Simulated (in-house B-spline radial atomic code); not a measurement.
# Ac²⁺: a test of the first knot, part 2 of 2

How far can the first knot be changed before the Ac²⁺ run goes wrong?

Calculated with an in-house B-spline radial atomic code; non-relativistic B3LYP, spin-polarised. How far can the first knot be changed before the Ac²⁺ run goes wrong? Earlier steps stand in the parts before.

### 6 First knot 0.00112

The run's settings:

```ini
Z = 89
electrons = 87.0
configuration = [Rn] 7s1
hamiltonian = nr
method = b3lyp
spin_polarised = True
knot_spacing = 0.22
spline_order = 8
gauss_points = 12
box_radius = 22.22
first_knot = 0.00112
max_iterations = 70
damping = 0.5
damped_steps = 3
diis_vectors = 10
tolerance = 1e-08
start = Thomas-Fermi
```

From the record:

```text
{
  "status": "converged",
  "scf [iteration, energy, orbital gradient]": [
    [1, -23720.2670909, 1.16],
    [2, -23723.4530875, 0.364],
    [3, -23726.3427804, 0.0455],
    [4, -23726.399134, 0.0141],
    [5, -23726.4035808, 0.00384],
    [6, -23726.4040588, 0.00132],
    [7, -23726.40411, 0.000319],
    [8, -23726.4041111, 4.59e-05],
    [9, -23726.4041111, 2.55e-06],
    [10, -23726.4041111, 1.06e-07]
  ],
  "energy [hartree]": {"total": -23726.4041111, "kinetic": 23721.3986052, "nuclear": -56252.3115342, "coulomb": 9217.41938978, "exact_exchange": -81.6180981313, "xc": -331.292473815},
  "orbitals [hartree, bohr; first row names the columns]": [
    ["name", "occ", "eps", "<r>"],
    ["1s up", 1.0, -3450.675, 0.016995],
    ["1s down", 1.0, -3450.6746, 0.016995],
    ["2s up", 1.0, -595.54833, 0.071221],
    ["2s down", 1.0, -595.54802, 0.071221],
    ["2p up", 3.0, -575.34754, 0.060092],
    ["2p down", 3.0, -575.34733, 0.060092],
    ["3s up", 1.0, -148.96168, 0.17781],
    ["3s down", 1.0, -148.96128, 0.17781],
    ["3p up", 3.0, -139.1556, 0.16881],
    ["3p down", 3.0, -139.15534, 0.16881],
    ["3d up", 5.0, -120.87807, 0.14653],
    ["3d down", 5.0, -120.87787, 0.14653],
    ["4s up", 1.0, -37.284803, 0.38191],
    ["4s down", 1.0, -37.284107, 0.38191],
    ["4p up", 3.0, -32.812335, 0.38218],
    ["4p down", 3.0, -32.811879, 0.38217],
    ["4d up", 5.0, -24.504836, 0.38031],
    ["4d down", 5.0, -24.504449, 0.3803],
    ["5s up", 1.0, -8.4694489, 0.80226],
    ["5s down", 1.0, -8.4679484, 0.80229],
    ["5p up", 3.0, -6.7747202, 0.84118],
    ["5p down", 3.0, -6.7736663, 0.84112],
    ["4f up", 7.0, -13.050984, 0.37181],
    ["4f down", 7.0, -13.050635, 0.3718],
    ["5d up", 5.0, -3.8410588, 0.95119],
    ["5d down", 5.0, -3.8398323, 0.95105],
    ["6s up", 1.0, -1.7708391, 1.7848],
    ["6s down", 1.0, -1.7663502, 1.786],
    ["6p up", 3.0, -1.2816944, 1.9993],
    ["6p down", 3.0, -1.2780808, 1.9942],
    ["7s up", 1.0, -0.51937733, 4.0485]
  ],
  "sum_r [bohr^k]": {"-1": 632.0484, "1": 51.19835, "2": 74.25904},
  "energy_minus_base [hartree]": 8.43665475e-07
}
```

It took 0.36 s on 1 thread, shared host.

### 7 First knot 0.00337

The settings differ from step 6 so:

```diff
@@ -10,3 +10,3 @@
 box_radius = 22.22
-first_knot = 0.00112
+first_knot = 0.00337
 max_iterations = 70
```

From the record:

```text
{
  "status": "converged",
  "scf [iteration, energy, orbital gradient]": [
    [1, -23720.2672345, 1.17],
    [2, -23723.4530979, 0.363],
    [3, -23726.3427828, 0.0455],
    [4, -23726.3991342, 0.0141],
    [5, -23726.4035807, 0.00383],
    [6, -23726.4040587, 0.00131],
    [7, -23726.4041099, 0.000319],
    [8, -23726.404111, 4.58e-05],
    [9, -23726.404111, 2.56e-06],
    [10, -23726.404111, 1.06e-07]
  ],
  "energy [hartree]": {"total": -23726.404111, "kinetic": 23721.398602, "nuclear": -56252.3115272, "coulomb": 9217.41938595, "exact_exchange": -81.6180981207, "xc": -331.292473633},
  "orbitals [hartree, bohr; first row names the columns]": [
    ["name", "occ", "eps", "<r>"],
    ["1s up", 1.0, -3450.675, 0.016995],
    ["1s down", 1.0, -3450.6746, 0.016995],
    ["2s up", 1.0, -595.54833, 0.071221],
    ["2s down", 1.0, -595.54802, 0.071221],
    ["2p up", 3.0, -575.34754, 0.060092],
    ["2p down", 3.0, -575.34733, 0.060092],
    ["3s up", 1.0, -148.96168, 0.17781],
    ["3s down", 1.0, -148.96128, 0.17781],
    ["3p up", 3.0, -139.1556, 0.16881],
    ["3p down", 3.0, -139.15534, 0.16881],
    ["3d up", 5.0, -120.87807, 0.14653],
    ["3d down", 5.0, -120.87787, 0.14653],
    ["4s up", 1.0, -37.284803, 0.38191],
    ["4s down", 1.0, -37.284107, 0.38191],
    ["4p up", 3.0, -32.812335, 0.38218],
    ["4p down", 3.0, -32.811879, 0.38217],
    ["4d up", 5.0, -24.504836, 0.38031],
    ["4d down", 5.0, -24.504449, 0.3803],
    ["5s up", 1.0, -8.4694489, 0.80226],
    ["5s down", 1.0, -8.4679484, 0.80229],
    ["5p up", 3.0, -6.7747202, 0.84118],
    ["5p down", 3.0, -6.7736663, 0.84112],
    ["4f up", 7.0, -13.050984, 0.37181],
    ["4f down", 7.0, -13.050635, 0.3718],
    ["5d up", 5.0, -3.8410588, 0.95119],
    ["5d down", 5.0, -3.8398324, 0.95105],
    ["6s up", 1.0, -1.7708391, 1.7848],
    ["6s down", 1.0, -1.7663502, 1.786],
    ["6p up", 3.0, -1.2816944, 1.9993],
    ["6p down", 3.0, -1.2780808, 1.9942],
    ["7s up", 1.0, -0.51937732, 4.0485]
  ],
  "sum_r [bohr^k]": {"-1": 632.0484, "1": 51.19835, "2": 74.25904},
  "energy_minus_base [hartree]": 9.50276444e-07
}
```

It took 0.33 s on 1 thread, shared host.

### 8 First knot 0.0112

The settings differ from step 7 so:

```diff
@@ -10,3 +10,3 @@
 box_radius = 22.22
-first_knot = 0.00337
+first_knot = 0.0112
 max_iterations = 70
```

From the record:

```text
{
  "status": "converged",
  "scf [iteration, energy, orbital gradient]": [
    [1, -23720.2668583, 1.69],
    [2, -23723.4530899, 0.367],
    [3, -23726.3427702, 0.0418],
    [4, -23726.3991282, 0.0131],
    [5, -23726.4035753, 0.00372],
    [6, -23726.4040535, 0.00128],
    [7, -23726.4041046, 0.000317],
    [8, -23726.4041057, 3.65e-05],
    [9, -23726.4041057, 2.43e-06],
    [10, -23726.4041057, 1.25e-07]
  ],
  "energy [hartree]": {"total": -23726.4041057, "kinetic": 23721.3987142, "nuclear": -56252.3117003, "coulomb": 9217.41944447, "exact_exchange": -81.6180983017, "xc": -331.292465735},
  "orbitals [hartree, bohr; first row names the columns]": [
    ["name", "occ", "eps", "<r>"],
    ["1s up", 1.0, -3450.6749, 0.016995],
    ["1s down", 1.0, -3450.6746, 0.016995],
    ["2s up", 1.0, -595.54833, 0.071221],
    ["2s down", 1.0, -595.54802, 0.071221],
    ["2p up", 3.0, -575.34754, 0.060092],
    ["2p down", 3.0, -575.34733, 0.060092],
    ["3s up", 1.0, -148.96168, 0.17781],
    ["3s down", 1.0, -148.96128, 0.17781],
    ["3p up", 3.0, -139.1556, 0.16881],
    ["3p down", 3.0, -139.15534, 0.16881],
    ["3d up", 5.0, -120.87807, 0.14653],
    ["3d down", 5.0, -120.87787, 0.14653],
    ["4s up", 1.0, -37.284802, 0.38191],
    ["4s down", 1.0, -37.284106, 0.38191],
    ["4p up", 3.0, -32.812334, 0.38218],
    ["4p down", 3.0, -32.811879, 0.38217],
    ["4d up", 5.0, -24.504836, 0.38031],
    ["4d down", 5.0, -24.504449, 0.3803],
    ["5s up", 1.0, -8.4694481, 0.80226],
    ["5s down", 1.0, -8.4679476, 0.80229],
    ["5p up", 3.0, -6.7747194, 0.84118],
    ["5p down", 3.0, -6.7736655, 0.84112],
    ["4f up", 7.0, -13.050984, 0.37181],
    ["4f down", 7.0, -13.050635, 0.3718],
    ["5d up", 5.0, -3.8410582, 0.95119],
    ["5d down", 5.0, -3.8398317, 0.95105],
    ["6s up", 1.0, -1.7708389, 1.7848],
    ["6s down", 1.0, -1.76635, 1.786],
    ["6p up", 3.0, -1.2816941, 1.9993],
    ["6p down", 3.0, -1.2780805, 1.9942],
    ["7s up", 1.0, -0.51937734, 4.0485]
  ],
  "sum_r [bohr^k]": {"-1": 632.0484, "1": 51.19834, "2": 74.25902},
  "energy_minus_base [hartree]": 6.21016079e-06
}
```

Wall time 0.3 s (1 thread, shared host).

### 9 First knot 0.0337

The settings differ from step 8 so:

```diff
@@ -10,3 +10,3 @@
 box_radius = 22.22
-first_knot = 0.0112
+first_knot = 0.0337
 max_iterations = 70
```

From the record:

```text
{
  "status": "converged",
  "scf [iteration, energy, orbital gradient]": [
    [1, -23720.2508051, 3.95],
    [2, -23723.4372222, 0.368],
    [3, -23726.3269156, 0.0419],
    [4, -23726.3832776, 0.0131],
    [5, -23726.3877254, 0.00373],
    [6, -23726.3882036, 0.00128],
    [7, -23726.3882547, 0.000317],
    [8, -23726.3882558, 3.66e-05],
    [9, -23726.3882558, 2.41e-06],
    [10, -23726.3882558, 1.26e-07]
  ],
  "energy [hartree]": {"total": -23726.3882558, "kinetic": 23721.2096464, "nuclear": -56252.1080865, "coulomb": 9217.42206754, "exact_exchange": -81.6183697146, "xc": -331.293513485},
  "orbitals [hartree, bohr; first row names the columns]": [
    ["name", "occ", "eps", "<r>"],
    ["1s up", 1.0, -3450.6662, 0.016995],
    ["1s down", 1.0, -3450.6658, 0.016995],
    ["2s up", 1.0, -595.54817, 0.071221],
    ["2s down", 1.0, -595.54786, 0.071221],
    ["2p up", 3.0, -575.34755, 0.060092],
    ["2p down", 3.0, -575.34734, 0.060092],
    ["3s up", 1.0, -148.96165, 0.17781],
    ["3s down", 1.0, -148.96125, 0.17781],
    ["3p up", 3.0, -139.15561, 0.16881],
    ["3p down", 3.0, -139.15535, 0.16881],
    ["3d up", 5.0, -120.87807, 0.14653],
    ["3d down", 5.0, -120.87787, 0.14653],
    ["4s up", 1.0, -37.284794, 0.38191],
    ["4s down", 1.0, -37.284098, 0.38191],
    ["4p up", 3.0, -32.812336, 0.38218],
    ["4p down", 3.0, -32.81188, 0.38217],
    ["4d up", 5.0, -24.504836, 0.38031],
    ["4d down", 5.0, -24.504449, 0.3803],
    ["5s up", 1.0, -8.4694462, 0.80226],
    ["5s down", 1.0, -8.4679457, 0.80229],
    ["5p up", 3.0, -6.7747198, 0.84118],
    ["5p down", 3.0, -6.7736659, 0.84112],
    ["4f up", 7.0, -13.050984, 0.37181],
    ["4f down", 7.0, -13.050635, 0.3718],
    ["5d up", 5.0, -3.8410582, 0.95119],
    ["5d down", 5.0, -3.8398317, 0.95105],
    ["6s up", 1.0, -1.7708386, 1.7848],
    ["6s down", 1.0, -1.7663497, 1.786],
    ["6p up", 3.0, -1.2816942, 1.9993],
    ["6p down", 3.0, -1.2780806, 1.9942],
    ["7s up", 1.0, -0.51937729, 4.0485]
  ],
  "sum_r [bohr^k]": {"-1": 632.0462, "1": 51.19834, "2": 74.25902},
  "energy_minus_base [hartree]": 0.0158561379
}
```

Run time: 0.27 s. Hardware: 1 thread, shared host.

### 10 Results

The summary covers parts 1 to 2.

| run | outcome | iterations | energy less the reference (hartree) |
| --- | --- | --- | --- |
| reference | converged | 10 | 0 |
| first knot 1.12e-06 | converged | 8 | below noise |
| first knot 1.12e-05 | converged | 8 | below noise |
| first knot 0.000112 | converged | 9 | below noise |
| first knot 0.00112 | converged | 10 | below noise |
| first knot 0.00337 | converged | 10 | below noise |
| first knot 0.0112 | converged | 10 | below noise |
| first knot 0.0337 | converged | 10 | +0.0159 |

Of 7 changed inputs, 6 gave the reference energy within 7e-05 hartree and 1 converged to another value. The worst converged miss is +0.0159 hartree (first knot 0.0337): the first knot lies too far out to describe the region near the nucleus.
